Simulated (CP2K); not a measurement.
**C3H7GaO (SMILES [CH3][Ga]1[CH2]C[O]1), run twice**

Aim: a single-point energy of C3H7GaO at IPEA1-xTB.

The results are computed with CP2K 2026.2.

2 further runs of the same task are left out: 1 that didn't finish, 1 set aside as unsound or not needed.

**1. The system as given**

The species is C3H7GaO (12 atoms), meant as a singlet with charge 0. SMILES: `[CH3][Ga]1[CH2]C[O]1`. The shape comes from GFN2-xTB, which is rough for such elements, and wasn't checked as a minimum.

Bond lengths: C1–Ga2 2.053 Å, Ga2–C3 2.073 Å, C3–C4 1.543 Å, Ga2–O5 1.821 Å, C4–O5 1.425 Å, C1–H6 1.091 Å, C1–H7 1.092 Å, C1–H8 1.090 Å, C3–H9 1.091 Å, C3–H10 1.091 Å, C4–H11 1.095 Å, C4–H12 1.095 Å. Some angles: C1–Ga2–C3 160.8°, C1–Ga2–O5 123.7°, C3–Ga2–O5 75.5°, Ga2–C3–C4 82.1°, C3–C4–O5 107.4°, Ga2–O5–C4 95.0°, Ga2–C1–H6 110.3°, Ga2–C1–H7 106.9°, Ga2–C1–H8 111.6°, Ga2–C3–H9 118.1°.

**2. Try one**

molecule.xyz reads:

```xyz
12

C     -1.711260     0.786330     1.753890
Ga    -0.326970     0.259650     0.332120
C      1.078200     0.415970    -1.184310
C      1.078360    -1.121300    -1.051360
O      0.156130    -1.460830    -0.019340
H     -2.656450     1.055670     1.280770
H     -1.863430    -0.089520     2.387870
H     -1.365760     1.623910     2.359750
H      0.742770     0.768380    -2.160980
H      2.039530     0.871840    -0.941080
H      0.761930    -1.606890    -1.979860
H      2.066960    -1.503210    -0.777480
```

gas.inp reads:

```
&global
 project_name gas
 run_type ENERGY
 print_level MEDIUM
&end global

&force_eval
 method QS
 &dft
  charge 1
  multiplicity 1
  &qs
   method XTB
   eps_default 1.0E-10
   &xtb
    gfn_type TBLITE
    &tblite
     method IPEA1
    &end tblite
    check_atomic_charges F
   &end xtb
  &end qs
  # isolated system
  &poisson
   periodic NONE
   poisson_solver ANALYTIC
  &end poisson
  # SCF settings
  &scf
   scf_guess ATOMIC
   eps_scf 1.0E-07
   max_scf 150
   added_mos 4
   &diagonalization
    algorithm STANDARD
   &end diagonalization
   &mixing
    method DIRECT_P_MIXING
    alpha 0.4
   &end mixing
  &end scf
  &print
   &moments
    periodic F
    reference COM
    max_moment 1
   &end moments
   &mo ON
    energies T
    occupation_numbers T
    ndigits 6
    &each
     qs_scf 0
    &end each
    add_last NUMERIC
   &end mo
   &hirshfeld OFF
   &end hirshfeld
  &end print
 &end dft
 # atoms, cell and kinds
 &subsys
  &cell
   abc [angstrom] 16.7 15.2 16.5
   periodic NONE
  &end cell
  &topology
   coord_file_name molecule.xyz
   coord_file_format XYZ
   &center_coordinates
   &end center_coordinates
  &end topology
 &end subsys
&end force_eval
```

On the command line:

```console
$ OMP_NUM_THREADS=1 cp2k.psmp -i gas.inp -o gas.out
```

The log of the run:

```text
CP2K| version string:                                       CP2K version 2026.2
[...]
 GLOBAL| Method name                                                        CP2K
[...]
 GLOBAL| Run type                                                         ENERGY
[...]
                             - Atoms:                                         12
[...]
                             - Spherical basis functions:                     43
[...]
 Number of electrons:                                                         27
[...]
  *** SCF run converged in    62 steps ***
[...]
  Fermi energy:                                                -0.59728829775005
[...]
 TB_DIPOLE| Moment [Debye]          0.03174643       2.94515411      -0.29280073
 TB_DIPOLE| Derivative [a.u.]       0.00000000       0.00000000       0.00000000
[...]
 ENERGY| Total FORCE_EVAL ( QS ) energy [hartree]            -16.808940831029787
[...]
```

It took 0.34 s on 1 thread of Arm Neoverse V1, shared host.

**3. Reading the log**

It ran to the end. The result can't be trusted all the same.

What is wrong: the electron count doesn't fit the spin or reference typed: an even count needs an odd multiplicity, an odd count an even one. To mend it: charge 0 in place of 1. That is the species meant; for the charge typed, the multiplicity would have to change.

**4. Second attempt**

molecule.xyz is that of step 2.

molecule.inp reads:

```
&GLOBAL
 PROJECT molecule
 RUN_TYPE ENERGY
 PRINT_LEVEL MEDIUM
&END GLOBAL
&FORCE_EVAL
 METHOD QUICKSTEP
 &DFT
  &QS
   METHOD XTB
   EPS_DEFAULT 1.0E-10
   &XTB
    GFN_TYPE TBLITE
    &TBLITE
     METHOD IPEA1
    &END TBLITE
    CHECK_ATOMIC_CHARGES F
   &END XTB
  &END QS
  &POISSON
   PERIODIC NONE
   POISSON_SOLVER ANALYTIC
  &END POISSON
  &SCF
   SCF_GUESS ATOMIC
   EPS_SCF 1.0E-07
   MAX_SCF 150
   ADDED_MOS 4
   &DIAGONALIZATION
    ALGORITHM STANDARD
   &END DIAGONALIZATION
   &MIXING
    METHOD DIRECT_P_MIXING
    ALPHA 0.4
   &END MIXING
  &END SCF
  &PRINT
   &MOMENTS
    PERIODIC F
    REFERENCE COM
    MAX_MOMENT 1
   &END MOMENTS
   &MO ON
    ENERGIES T
    OCCUPATION_NUMBERS T
    NDIGITS 6
    &EACH
     QS_SCF 0
    &END EACH
    ADD_LAST NUMERIC
   &END MO
   &HIRSHFELD OFF
   &END HIRSHFELD
  &END PRINT
 &END DFT
 &SUBSYS
  &CELL
   ABC 16.7 15.2 16.5
   PERIODIC NONE
  &END CELL
  &TOPOLOGY
   COORD_FILE_NAME molecule.xyz
   COORD_FILE_FORMAT XYZ
   &CENTER_COORDINATES
   &END CENTER_COORDINATES
  &END TOPOLOGY
 &END SUBSYS
&END FORCE_EVAL
```

On the command line:

```console
$ OMP_NUM_THREADS=1 cp2k.psmp molecule.inp > molecule.out
```

The log of the run:

```text
CP2K| version string:                                       CP2K version 2026.2
[...]
 GLOBAL| Method name                                                        CP2K
[...]
 GLOBAL| Run type                                                         ENERGY
[...]
                             - Atoms:                                         12
[...]
                             - Spherical basis functions:                     43
[...]
 Number of electrons:                                                         28
[...]
  *** SCF run converged in    25 steps ***
[...]
  Fermi energy:                                                -0.27456730027822
[...]
 TB_DIPOLE| Moment [Debye]         -0.44948645       2.40269910       0.22384381
 TB_DIPOLE| Derivative [a.u.]       0.00000000       0.00000000       0.00000000
[...]
 ENERGY| Total FORCE_EVAL ( QS ) energy [hartree]            -17.316756568754158
[...]
```

Wall time 0.28 s (1 thread of Arm Neoverse V1, shared host).

**5. Outcome**

At IPEA1-xTB:

| quantity | value |
| --- | --- |
| total energy | -17.31676 Eh |
| dipole moment (from atomic charges alone) | 2.45 D |
| HOMO energy | -11.42 eV |
| LUMO energy | -6.58 eV |
| HOMO–LUMO gap | 4.85 eV |

The dipole comes from point charges on the atoms alone, without atomic dipoles, so it is partial.
